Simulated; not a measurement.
# LaTaTl3: what a guessed cell relaxes into, part 2 of 3

Where does this trial cell of LaTaTl3 go when cell and atoms are let free?

DFT PBE, scalar-relativistic, plane waves, PAW. The steps go on from the part before.

## (3) Rough relaxation on the coarse mesh

input.yaml

```yaml
crystal:
  lattice:
    - [5.22607162, 0.0, 0.0]
    - [0.0, 5.22607162, 0.0]
    - [0.0, 0.0, 5.22607162]
  atoms:
    - { symbol: La, position: [0.5, 0.5, 0.5] }
    - { symbol: Ta, position: [0.0, 0.0, 0.0] }
    - { symbol: Tl, position: [0.0, 0.5, 0.5] }
    - { symbol: Tl, position: [0.5, 0.0, 0.5] }
    - { symbol: Tl, position: [0.5, 0.5, 0.0] }
basis:
  ecutwfc: 420
kpoints:
  mp_grid: { grid: [4, 4, 4] }
hamiltonian:
  xc: pbe
scf:
  occupations: { method: gaussian, width: 0.1 }
  lower_state_search: "off"
output:
  forces: true
  stress: true
  eigenvalues: true
relax:
  adjacent_minimum: "off"
  f_tol: 0.04
  max_steps: 70
  cell: { stress_tol: 0.4 }
```

Launch:

```bash
$ dft run input.yaml --threads 1 --pin off --max-ram 2560MiB --backend cpu --events-out ev --progress --plain --runs-dir out
```

The log of the run:

```text
Warning: RAYON_NUM_THREADS=1 ignored (pool sized by the plan → 1); use --threads N
Engine: dft, aarch64-unknown-linux-gnu
Pseudopotentials: kind: paw
Pseudopotential: La, paw, valence charge 11, recommended cutoff 420 eV (normal), La.paw
Pseudopotential: Ta, paw, valence charge 13, recommended cutoff 420 eV (normal), Ta.paw
Pseudopotential: Tl, paw, valence charge 13, recommended cutoff 420 eV (normal), Tl.paw
Functional definition: PBE
  parameter kappa = 0.804
  parameter beta = 0.06672455060314922
  exchange = pbe_x(kappa = kappa, mu = beta*pi^2/3)
  correlation = pbe_c(beta = beta)
Crystal: 5 atoms, lattice volume = 142.734 Å³
Basis set: ecut = 420 eV, 2801 PW (Γ), exchange–correlation on 72×72×72 points (8 copies of the dense FFT grid, shifted against one another)
Bands: 38, of which v1, the nominal top of the filled ones, is band 32 counted from 1 (31 counted from 0)
Symmetry: 48 space group operations
Space group: Pm-3m (ITA 221), of the structure as read, at distance tolerance 5.2e-5 Å
k-points: 10 of 64
Non-local potential: La, projectors of the file, l = 0: 3, l = 1: 2, l = 2: 2, l = 3: 3
Non-local potential: Ta, projectors of the file, l = 0: 3, l = 1: 2, l = 2: 2, l = 3: 1
Non-local potential: Tl, projectors of the file, l = 0: 2, l = 1: 2, l = 2: 2, l = 3: 1
PAW form: soft (Blöchl's): semilocal exchange-correlation on the pseudo side does not see the compensation charge
PAW one-centre angular grid: La, 590 points (default); XC on 64 Gauss nodes
PAW one-centre angular grid: Ta, 590 points (default); XC on 64 Gauss nodes
PAW one-centre angular grid: Tl, 590 points (default); XC on 64 Gauss nodes
Initial density: superposition of atomic densities (neutral atoms: chi_scale 0, normalization atom), corrected by the library's trained network
Initial wavefunctions: pseudopotential atomic-orbital guess
Functional: x = pbe(κ = 0.804, μ = 0.2195149727645171), c = pbe(β = 0.06672455060314922)
SCF iter   1: F=—  HF=-50503.564229 eV  |F-HF|=—  |Δ(HF+E_count)|=         —  Δρ=1.77e-2  dr2=1.28e0  ethr=1.77e-3  ⟨swp⟩=6.1  Hψ=1530  notcnv=0
preconditioner: auto → Resta (q_TF=auto, 2.381 Å⁻¹)  ε∞=5.4  [insulator: Δε(μ)=0.242 eV  Ē_g=10.808 eV  σ=0.100 eV  W_gap=0.63  n_scr=26 (ndim 8)  ℏωp=22.6 eV  f_vac=0.000  D(μ)=5.59/eV (n_scr^D=32)  ε∞_Penn≈5.4]
SCF iter   2: F=—  HF=-50503.450201 eV  |F-HF|=—  |Δ(HF+E_count)|=   1.14e-1  Δρ=8.29e-3  dr2=1.49e-1  ethr=1.77e-3  ⟨swp⟩=2.1  Hψ=508  notcnv=0  defer=5
SCF iter   3: F=—  HF=-50503.439579 eV  |F-HF|=—  |Δ(HF+E_count)|=   1.06e-2  Δρ=2.55e-3  dr2=6.74e-3  ethr=2.37e-4  ⟨swp⟩=1.9  Hψ=481  notcnv=0  defer=5
SCF iter   4: F=—  HF=-50503.440495 eV  |F-HF|=—  |Δ(HF+E_count)|=   9.17e-4  Δρ=5.91e-4  dr2=1.17e-3  ethr=1.07e-5  ⟨swp⟩=2.0  Hψ=693  notcnv=0  defer=5
SCF iter   5: F=—  HF=-50503.440467 eV  |F-HF|=—  |Δ(HF+E_count)|=   2.86e-5  Δρ=1.23e-4  dr2=2.97e-5  ethr=1.86e-6  ⟨swp⟩=1.8  Hψ=419  notcnv=0  defer=5
SCF iter   6: F=—  HF=-50503.440583 eV  |F-HF|=—  |Δ(HF+E_count)|=   1.16e-4  Δρ=4.15e-5  dr2=4.79e-6  ethr=4.71e-8  ⟨swp⟩=2.6  Hψ=670  notcnv=0  defer=5
SCF iter   7: F=—  HF=-50503.440583 eV  |F-HF|=—  |Δ(HF+E_count)|=   5.66e-7  Δρ=1.56e-5  dr2=8.11e-7  ethr=7.61e-9  ⟨swp⟩=2.5  Hψ=645  notcnv=0  defer=5
SCF iter   8: F=-50503.440583 eV  HF=-50503.440583 eV  |F-HF|=2.86e-9  |Δ(HF+E_count)|=   2.83e-8  Δρ=2.83e-6  dr2=1.55e-8  ethr=1.59e-10  ⟨swp⟩=6.7  Hψ=1776  notcnv=0
SCF 1 converged in 8 iterations: F = -50503.440583 eV  dr2 = 1.55e-8
relax step   1: F+E_penalty+E_count = -50503.44058312 eV  Δ(F+E_penalty+E_count) = +0.000e0 eV  max|allowed force component| = 2.202e-28 eV/Å  Δτ_max = 0.0000 Å  P = +18.652 GPa  Ω = 142.734 Å³  (8 SCF iters, dr2 threshold 1.00e-7 eV, accepted)
Crystal: 5 atoms, lattice volume = 164.643 Å³
Basis set: ecut = 420 eV, 3191 PW (Γ), exchange–correlation on 72×72×72 points (8 copies of the dense FFT grid, shifted against one another)
Initial density: handed on by an earlier stage of this run
Initial wavefunctions: those handed on with the density
SCF iter   1: F=—  HF=-50505.553319 eV  |F-HF|=—  |Δ(HF+E_count)|=         —  Δρ=3.44e-2  dr2=9.26e0  ethr=3.10e-3  ⟨swp⟩=12.0  Hψ=1946  notcnv=0
preconditioner: auto → Kerker (q_TF=auto, 2.325 Å⁻¹)  [metal: Δε(μ)=0.020 eV  Ē_g=10.178 eV  σ=0.100 eV  W_gap=0.11  n_scr=32 (ndim 8)  ℏωp=21.1 eV  f_vac=0.000  D(μ)=15.41/eV (n_scr^D=178)]
SCF iter   2: F=—  HF=-50505.269094 eV  |F-HF|=—  |Δ(HF+E_count)|=   2.84e-1  Δρ=1.67e-2  dr2=2.14e0  ethr=3.10e-3  ⟨swp⟩=2.7  Hψ=494  notcnv=0  defer=2
SCF iter   3: F=—  HF=-50505.161691 eV  |F-HF|=—  |Δ(HF+E_count)|=   1.07e-1  Δρ=7.52e-3  dr2=4.02e-1  ethr=3.10e-3  ⟨swp⟩=3.1  Hψ=434  notcnv=0  defer=2
SCF iter   4: F=—  HF=-50505.141444 eV  |F-HF|=—  |Δ(HF+E_count)|=   2.02e-2  Δρ=1.91e-3  dr2=9.47e-3  ethr=6.37e-4  ⟨swp⟩=3.3  Hψ=606  notcnv=0  defer=3
SCF iter   5: F=—  HF=-50505.142517 eV  |F-HF|=—  |Δ(HF+E_count)|=   1.07e-3  Δρ=4.03e-4  dr2=4.11e-4  ethr=1.50e-5  ⟨swp⟩=2.3  Hψ=662  notcnv=0  defer=2
SCF iter   6: F=—  HF=-50505.142678 eV  |F-HF|=—  |Δ(HF+E_count)|=   1.61e-4  Δρ=9.22e-5  dr2=1.62e-5  ethr=6.53e-7  ⟨swp⟩=2.2  Hψ=677  notcnv=0  defer=1
SCF iter   7: F=—  HF=-50505.142686 eV  |F-HF|=—  |Δ(HF+E_count)|=   7.86e-6  Δρ=4.57e-5  dr2=9.25e-6  ethr=2.57e-8  ⟨swp⟩=2.4  Hψ=700  notcnv=0  defer=1
SCF iter   8: F=—  HF=-50505.142687 eV  |F-HF|=—  |Δ(HF+E_count)|=   1.19e-6  Δρ=1.63e-5  dr2=1.03e-6  ethr=1.47e-8  ⟨swp⟩=1.7  Hψ=393  notcnv=0  defer=1
SCF iter   9: F=-50505.142687 eV  HF=-50505.142687 eV  |F-HF|=1.97e-7  |Δ(HF+E_count)|=   1.43e-7  Δρ=6.39e-6  dr2=2.42e-7  ethr=7.94e-10  ⟨swp⟩=8.8  Hψ=1717  notcnv=0
SCF 2 converged in 9 iterations: F = -50505.142687 eV  dr2 = 2.42e-7
relax step   2: F+E_penalty+E_count = -50505.14268721 eV  Δ(F+E_penalty+E_count) = -1.702e0 eV  max|allowed force component| = 2.593e-29 eV/Å  Δτ_max = 0.0000 Å  P = +7.690 GPa  Ω = 164.643 Å³  energy of the carried Pulay correction = -5.712e-3 eV  (9 SCF iters, dr2 threshold 5.00e-7 eV, accepted)
Crystal: 5 atoms, lattice volume = 184.435 Å³
Basis set: ecut = 420 eV, 3695 PW (Γ), exchange–correlation on 72×72×72 points (8 copies of the dense FFT grid, shifted against one another)
SCF iter   1: F=—  HF=-50506.007870 eV  |F-HF|=—  |Δ(HF+E_count)|=         —  Δρ=2.42e-2  dr2=5.17e0  ethr=3.10e-3  ⟨swp⟩=11.6  Hψ=1904  notcnv=0
preconditioner: auto → Kerker (q_TF=auto, 2.281 Å⁻¹)  [metal: Δε(μ)=0.016 eV  Ē_g=9.988 eV  σ=0.100 eV  W_gap=0.09  n_scr=32 (ndim 8)  ℏωp=19.9 eV  f_vac=0.000  D(μ)=12.13/eV (n_scr^D=122)]
SCF iter   2: F=—  HF=-50505.812218 eV  |F-HF|=—  |Δ(HF+E_count)|=   1.96e-1  Δρ=1.25e-2  dr2=1.41e0  ethr=3.10e-3  ⟨swp⟩=2.2  Hψ=487  notcnv=0  defer=1
SCF iter   3: F=—  HF=-50505.734476 eV  |F-HF|=—  |Δ(HF+E_count)|=   7.77e-2  Δρ=2.10e-3  dr2=1.82e-2  ethr=2.24e-3  ⟨swp⟩=3.2  Hψ=548  notcnv=0  defer=2
SCF iter   4: F=—  HF=-50505.738035 eV  |F-HF|=—  |Δ(HF+E_count)|=   3.56e-3  Δρ=8.53e-4  dr2=6.37e-3  ethr=2.88e-5  ⟨swp⟩=2.2  Hψ=683  notcnv=0  defer=2
SCF iter   5: F=—  HF=-50505.737756 eV  |F-HF|=—  |Δ(HF+E_count)|=   2.79e-4  Δρ=2.89e-4  dr2=7.20e-4  ethr=1.01e-5  ⟨swp⟩=1.2  Hψ=380  notcnv=0  defer=2
SCF iter   6: F=—  HF=-50505.737733 eV  |F-HF|=—  |Δ(HF+E_count)|=   2.24e-5  Δρ=5.03e-5  dr2=1.10e-5  ethr=1.14e-6  ⟨swp⟩=2.1  Hψ=507  notcnv=0  defer=2
SCF iter   7: F=—  HF=-50505.737618 eV  |F-HF|=—  |Δ(HF+E_count)|=   1.16e-4  Δρ=1.72e-5  dr2=1.18e-6  ethr=1.75e-8  ⟨swp⟩=2.1  Hψ=599  notcnv=0  defer=1
SCF iter   8: F=-50505.737618 eV  HF=-50505.737618 eV  |F-HF|=3.28e-7  |Δ(HF+E_count)|=   3.99e-7  Δρ=9.71e-6  dr2=4.71e-7  ethr=7.94e-10  ⟨swp⟩=9.1  Hψ=1860  notcnv=0
SCF 3 converged in 8 iterations: F = -50505.737618 eV  dr2 = 4.71e-7
relax step   3: F+E_penalty+E_count = -50505.73761781 eV  Δ(F+E_penalty+E_count) = -5.949e-1 eV  max|allowed force component| = 1.473e-29 eV/Å  Δτ_max = 0.0000 Å  P = +2.515 GPa  Ω = 184.435 Å³  energy of the carried Pulay correction = -1.022e-2 eV  (8 SCF iters, dr2 threshold 5.00e-7 eV, accepted)
Crystal: 5 atoms, lattice volume = 195.860 Å³
Basis set: ecut = 420 eV, 3887 PW (Γ), exchange–correlation on 72×72×72 points (8 copies of the dense FFT grid, shifted against one another)
iter 1 solved again at ethr=2.32e-3 eV; its pass at ethr=3.10e-3 eV (dr2=1.46e0 eV) is discarded
SCF iter   1: F=—  HF=-50505.917524 eV  |F-HF|=—  |Δ(HF+E_count)|=         —  Δρ=1.24e-2  dr2=1.48e0  ethr=2.32e-3  ⟨swp⟩=1.6  Hψ=2183  notcnv=0
preconditioner: auto → Kerker (q_TF=auto, 2.258 Å⁻¹)  [metal: Δε(μ)=0.022 eV  Ē_g=9.913 eV  σ=0.100 eV  W_gap=0.12  n_scr=32 (ndim 8)  ℏωp=19.3 eV  f_vac=0.000  D(μ)=10.16/eV (n_scr^D=92)]
SCF iter   2: F=—  HF=-50505.856912 eV  |F-HF|=—  |Δ(HF+E_count)|=   6.06e-2  Δρ=5.52e-3  dr2=2.99e-1  ethr=2.32e-3  ⟨swp⟩=2.7  Hψ=492  notcnv=0
SCF iter   3: F=—  HF=-50505.842071 eV  |F-HF|=—  |Δ(HF+E_count)|=   1.48e-2  Δρ=8.34e-4  dr2=2.25e-3  ethr=4.74e-4  ⟨swp⟩=2.4  Hψ=413  notcnv=0
SCF iter   4: F=—  HF=-50505.843166 eV  |F-HF|=—  |Δ(HF+E_count)|=   1.10e-3  Δρ=2.70e-4  dr2=5.78e-4  ethr=3.57e-6  ⟨swp⟩=2.4  Hψ=732  notcnv=0
SCF iter   5: F=—  HF=-50505.843155 eV  |F-HF|=—  |Δ(HF+E_count)|=   1.11e-5  Δρ=7.19e-5  dr2=1.70e-5  ethr=9.17e-7  ⟨swp⟩=1.2  Hψ=382  notcnv=0
SCF iter   6: F=—  HF=-50505.842800 eV  |F-HF|=—  |Δ(HF+E_count)|=   3.55e-4  Δρ=3.12e-5  dr2=5.73e-6  ethr=2.71e-8  ⟨swp⟩=2.4  Hψ=704  notcnv=0
SCF iter   7: F=-50505.842800 eV  HF=-50505.842800 eV  |F-HF|=5.56e-8  |Δ(HF+E_count)|=   1.31e-7  Δρ=7.95e-6  dr2=3.30e-7  ethr=7.94e-10  ⟨swp⟩=6.7  Hψ=1974  notcnv=0
SCF 4 converged in 7 iterations: F = -50505.842800 eV  dr2 = 3.30e-7
relax step   4: F+E_penalty+E_count = -50505.84280007 eV  Δ(F+E_penalty+E_count) = -1.052e-1 eV  max|allowed force component| = 1.415e-29 eV/Å  Δτ_max = 0.0000 Å  P = +0.594 GPa  Ω = 195.860 Å³  energy of the carried Pulay correction = -1.259e-2 eV  (7 SCF iters, dr2 threshold 5.00e-7 eV, accepted)
Crystal: 5 atoms, lattice volume = 200.490 Å³
iter 1 solved again at ethr=3.39e-4 eV; its pass at ethr=3.10e-3 eV (dr2=2.14e-1 eV) is discarded
SCF iter   1: F=—  HF=-50505.861083 eV  |F-HF|=—  |Δ(HF+E_count)|=         —  Δρ=4.59e-3  dr2=2.13e-1  ethr=3.39e-4  ⟨swp⟩=1.2  Hψ=1964  notcnv=0
preconditioner: auto → Kerker (q_TF=auto, 2.250 Å⁻¹)  [metal: Δε(μ)=0.071 eV  Ē_g=9.858 eV  σ=0.100 eV  W_gap=0.38  n_scr=32 (ndim 8)  ℏωp=19.1 eV  f_vac=0.000  D(μ)=9.15/eV (n_scr^D=80)]
SCF iter   2: F=—  HF=-50505.851995 eV  |F-HF|=—  |Δ(HF+E_count)|=   9.09e-3  Δρ=1.95e-3  dr2=3.84e-2  ethr=3.38e-4  ⟨swp⟩=2.2  Hψ=476  notcnv=0
SCF iter   3: F=—  HF=-50505.850006 eV  |F-HF|=—  |Δ(HF+E_count)|=   1.99e-3  Δρ=2.86e-4  dr2=2.22e-4  ethr=6.09e-5  ⟨swp⟩=1.4  Hψ=384  notcnv=0
SCF iter   4: F=—  HF=-50505.849643 eV  |F-HF|=—  |Δ(HF+E_count)|=   3.63e-4  Δρ=7.99e-5  dr2=4.40e-5  ethr=3.52e-7  ⟨swp⟩=2.7  Hψ=663  notcnv=0
SCF iter   5: F=—  HF=-50505.849645 eV  |F-HF|=—  |Δ(HF+E_count)|=   1.34e-6  Δρ=2.17e-5  dr2=1.42e-6  ethr=6.98e-8  ⟨swp⟩=2.0  Hψ=404  notcnv=0
SCF iter   6: F=-50505.849645 eV  HF=-50505.849645 eV  |F-HF|=3.04e-7  |Δ(HF+E_count)|=   6.42e-7  Δρ=8.06e-6  dr2=4.62e-7  ethr=7.94e-10  ⟨swp⟩=8.6  Hψ=1968  notcnv=0
SCF 5 converged in 6 iterations: F = -50505.849645 eV  dr2 = 4.62e-7
relax step   5: F+E_penalty+E_count = -50505.84964492 eV  Δ(F+E_penalty+E_count) = -6.845e-3 eV  max|allowed force component| = 3.479e-29 eV/Å  Δτ_max = 0.0000 Å  P = -0.045 GPa  Ω = 200.490 Å³  energy of the carried Pulay correction = -1.350e-2 eV  (6 SCF iters, dr2 threshold 5.00e-7 eV, accepted)
Basis set: ecut = 420 eV, 3887 PW (Γ), exchange–correlation on 80×80×80 points (8 copies of the dense FFT grid, shifted against one another)
Initial wavefunctions: pseudopotential atomic-orbital guess (no wavefunctions were taken with the density)
iter 1 solved again at ethr=1.64e-6 eV; its pass at ethr=3.10e-3 eV (dr2=1.03e-3 eV) is discarded
SCF iter   1: F=—  HF=-50505.873449 eV  |F-HF|=—  |Δ(HF+E_count)|=         —  Δρ=4.67e-4  dr2=9.01e-5  ethr=1.64e-6  ⟨swp⟩=3.2  Hψ=2218  notcnv=0
preconditioner: auto → Kerker (q_TF=auto, 2.250 Å⁻¹)  [metal: Δε(μ)=0.084 eV  Ē_g=9.869 eV  σ=0.100 eV  W_gap=0.43  n_scr=32 (ndim 8)  ℏωp=19.1 eV  f_vac=0.000  D(μ)=8.38/eV (n_scr^D=80)]
SCF iter   2: F=—  HF=-50505.874728 eV  |F-HF|=—  |Δ(HF+E_count)|=   1.28e-3  Δρ=2.31e-4  dr2=1.59e-5  ethr=1.43e-7  ⟨swp⟩=2.0  Hψ=608  notcnv=0
SCF iter   3: F=—  HF=-50505.875159 eV  |F-HF|=—  |Δ(HF+E_count)|=   4.31e-4  Δρ=3.81e-5  dr2=6.78e-7  ethr=2.53e-8  ⟨swp⟩=2.1  Hψ=669  notcnv=0
SCF iter   4: F=—  HF=-50505.875158 eV  |F-HF|=—  |Δ(HF+E_count)|=   1.01e-6  Δρ=4.53e-6  dr2=8.54e-8  ethr=1.08e-9  ⟨swp⟩=2.0  Hψ=680  notcnv=0
SCF iter   5: F=—  HF=-50505.875158 eV  |F-HF|=—  |Δ(HF+E_count)|=   3.27e-9  Δρ=1.67e-6  dr2=1.31e-8  ethr=1.35e-10  ⟨swp⟩=1.6  Hψ=453  notcnv=0
SCF iter   6: F=-50505.875158 eV  HF=-50505.875158 eV  |F-HF|=2.69e-10  |Δ(HF+E_count)|=   2.93e-9  Δρ=5.49e-7  dr2=1.39e-9  ethr=5.08e-12  ⟨swp⟩=5.5  Hψ=1458  notcnv=0
SCF 6 converged in 6 iterations: F = -50505.875158 eV  dr2 = 1.39e-9
relax step   6: F+E_penalty+E_count = -50505.87515826 eV  Δ(F+E_penalty+E_count) = -2.551e-2 eV  max|allowed force component| = 2.486e-29 eV/Å  Δτ_max = 0.0000 Å  P = +0.190 GPa  Ω = 200.490 Å³  stress off target by 1.90e-1 GPa  SCF on the basis re-selected at this cell (its energy is not comparable with the rows above)  (6 SCF iters)
basis re-selected at this cell: Δ(F+E_penalty+E_count) = -2.551e-2 eV, ΔP = +0.235 GPa vs the last step (what re-selecting the basis moved, of the pressure what is left beyond the Pulay correction that the steps carried, after the strain that the cell walked since its last selection, with what the two solves' SCF thresholds leave and, on support functions, any second-order correction that the steps lacked; it is no measure of the basis error at this ecutwfc). The dense FFT grid was sized anew with the basis: this SCF ran on 40×40×40 points, the steps before it on 36×36×36, so part of this shift can come from that change (see relax.cell in the input reference). This SCF's stress stands 1.90e-1 GPa from its target on what of the cell is left free (relax.cell.stress_tol is 4.00e-1 GPa) and its largest allowed force component is 2.49e-29 eV/Å (relax.f_tol is 4.00e-2 eV/Å): within both
SCF converged after 6 iterations
Free energy (F): -50505.875158 eV
Harris-Foulkes:  -50505.875158 eV  (|F-HF|=2.69e-10)
Internal energy: -50505.833269 eV  (E = F + TS)
E sigma→0 (E₀):  -50505.854214 eV
Entropy (-TS):   -0.041889 eV (-8.378 meV/atom)
Fermi energy:    6.994010 eV
--- Per-component energies (eV) ---
  E_band       = -466.128637
  E_kinetic    = 1551.459826
  E_local      = -4986.522467  (includes V_loc(G=0)·N_el)
  E_nonlocal   = 1058.012838
  E_hartree    = 1834.016070
  E_xc         = -1042.725148
  E_vxc        = -768.295298  (∫ρ·V_xc dr)
  E_paw        = -44301.676067  (= ΣΔE_a)
  E_vpaw       = -988.816844  (= ΣTr[D̂ρ^β])
  E_aug_tail   = 0.000240  (compensation charges beyond the density's cutoff)
  E_ewald      = -4618.398562
  E_smearing   = -0.041889  (= −TS)
  E_closure    = -0.000000  (closes the sum)
  Σ components = -50505.875158   (vs F -50505.875158, Δ=0.00e0)
--- Forces (eV/Å), atoms counted from 1 ---
  atom   1  La    -0.00000000     0.00000000     0.00000000
  atom   2  Ta    -0.00000000    -0.00000000    -0.00000000
  atom   3  Tl    -0.00000000    -0.00000000     0.00000000
  atom   4  Tl    -0.00000000     0.00000000    -0.00000000
  atom   5  Tl     0.00000000     0.00000000     0.00000000
  max |Σ_I F_I| component: 1.64e-29 eV/Å
--- Stress (GPa, compression-positive) ---
        0.190060      -0.000000      -0.000000
       -0.000000       0.190060      -0.000000
       -0.000000      -0.000000       0.190060
  P = ⅓ Tr σ = 0.1901 GPa (1.901 kbar)
--- Band table (eV; the first three rows and the last of 10) ---
  k-point 0: bands = ["-62.4851", "-28.8482", "-28.8482", "-28.8482", "-25.7672", "-9.6945", "-9.6945", "-9.6945", "-4.8268", "-4.8268", "-4.6870", "-4.6490", "-4.6490", "-4.6490", "-4.4164", "-4.4164", "-4.4164", "-4.3045", "-4.3045", "-4.2668", "-4.2668", "-4.2668", "-4.2044", "-0.2190", "1.2951", "1.2951", "6.2970", "6.9147", "6.9147", "6.9147", "7.1295", "7.1295", "7.1295", "7.2005", "7.2005", "8.4433", "8.4433", "8.4433"]
  k-point 1: bands = ["-62.4851", "-28.8482", "-28.8482", "-28.8482", "-25.7647", "-9.8332", "-9.7000", "-9.7000", "-4.8264", "-4.7443", "-4.6477", "-4.6062", "-4.6062", "-4.5386", "-4.4389", "-4.4389", "-4.4164", "-4.3025", "-4.2911", "-4.2681", "-4.2672", "-4.2672", "-4.2162", "0.0291", "1.3207", "1.3550", "5.4987", "6.6662", "6.6662", "6.8836", "7.0983", "7.0983", "7.1516", "7.2611", "7.5343", "8.4658", "8.4802", "8.4802"]
  k-point 2: bands = ["-62.4851", "-28.8482", "-28.8482", "-28.8482", "-25.7622", "-9.9611", "-9.7054", "-9.7054", "-4.8260", "-4.7331", "-4.6463", "-4.5376", "-4.5376", "-4.4872", "-4.4872", "-4.4164", "-4.3349", "-4.3006", "-4.2704", "-4.2693", "-4.2677", "-4.2677", "-4.2353", "0.3240", "1.3471", "1.4311", "5.4040", "6.3375", "6.5504", "6.5504", "6.6270", "6.8924", "6.8924", "7.1748", "7.3789", "8.6248", "8.6248", "8.6393"]
  k-point 9: bands = ["-62.4851", "-28.8482", "-28.8482", "-28.8482", "-25.7521", "-9.9800", "-9.9800", "-9.9800", "-4.5510", "-4.5510", "-4.5510", "-4.5122", "-4.5122", "-4.5122", "-4.3211", "-4.2597", "-4.2597", "-4.2597", "-4.2487", "-4.2487", "-4.2487", "-4.2471", "-4.2471", "1.7555", "1.7555", "1.7555", "5.2798", "5.2798", "5.2798", "5.7154", "5.7234", "6.5189", "6.5189", "7.3683", "7.3683", "7.3683", "7.3917", "7.3917"]
--- Relaxed structure (5 steps of the walk, 5 accepted, 1 SCFs on fresh bases) ---
  F+E_penalty+E_count = -50505.87515826 eV   max|allowed force component| = 2.486e-29 eV/Å   (the final SCF, on the basis selected at the relaxed cell)
  cell:  # Å, volume = 200.4902 Å³
    - [5.852809441596625, 4.237045877651919e-33, 1.4123486258839729e-33]
    - [4.237045877651919e-33, 5.852809441596625, -1.0271626370065257e-33]
    - [-1.6691392851356046e-33, -1.0271626370065257e-33, 5.852809441596625]
  atoms:
    - { symbol: La, position: [0.5, 0.5, 0.5] }
    - { symbol: Ta, position: [-1.0318656605427938e-34, 2.1865724711843283e-34, -1.4740938007965194e-35] }
    - { symbol: Tl, position: [-1.1055703505922145e-35, 0.5, 0.5] }
    - { symbol: Tl, position: [0.5, 4.459133747395443e-34, 0.5] }
    - { symbol: Tl, position: [0.5, 0.5, 2.677937071442322e-34] }
```

Wall time 23 s (1 thread of Arm Neoverse V2, shared host); peak memory 0.45 GiB.

Step by step:

```csv
step,E - E(step 1) (eV/cell),largest force component (eV/Å),pressure (GPa),volume (Å³)
1,0.0000,0.0000,18.65,142.73
2,-1.7021,0.0000,7.69,164.64
3,-2.2970,0.0000,2.51,184.44
4,-2.4022,0.0000,0.59,195.86
5,-2.4091,0.0000,-0.04,200.49
6,-2.4346,0.0000,0.19,200.49
```

Step 1 is the start. Step 6 repeats the geometry before it on a plane-wave basis chosen anew for that cell, so its energy need not be comparable with the rows above.

|  | before | after | change |
| --- | --- | --- | --- |
| a (Å) | 5.226 | 5.853 | +12.0 % |
| b (Å) | 5.226 | 5.853 | +12.0 % |
| c (Å) | 5.226 | 5.853 | +12.0 % |
| volume (Å³/atom) | 28.55 | 40.10 | +40.5 % |
| shortest distance (Å) | 2.613 | 2.926 | +12.0 % |
| space group (0.01 Å) | Pm-3m | Pm-3m | same |

The run keeps the 48 symmetry operations of the start, so it could not have lowered the symmetry.

(Continued in part 3 of 3.)
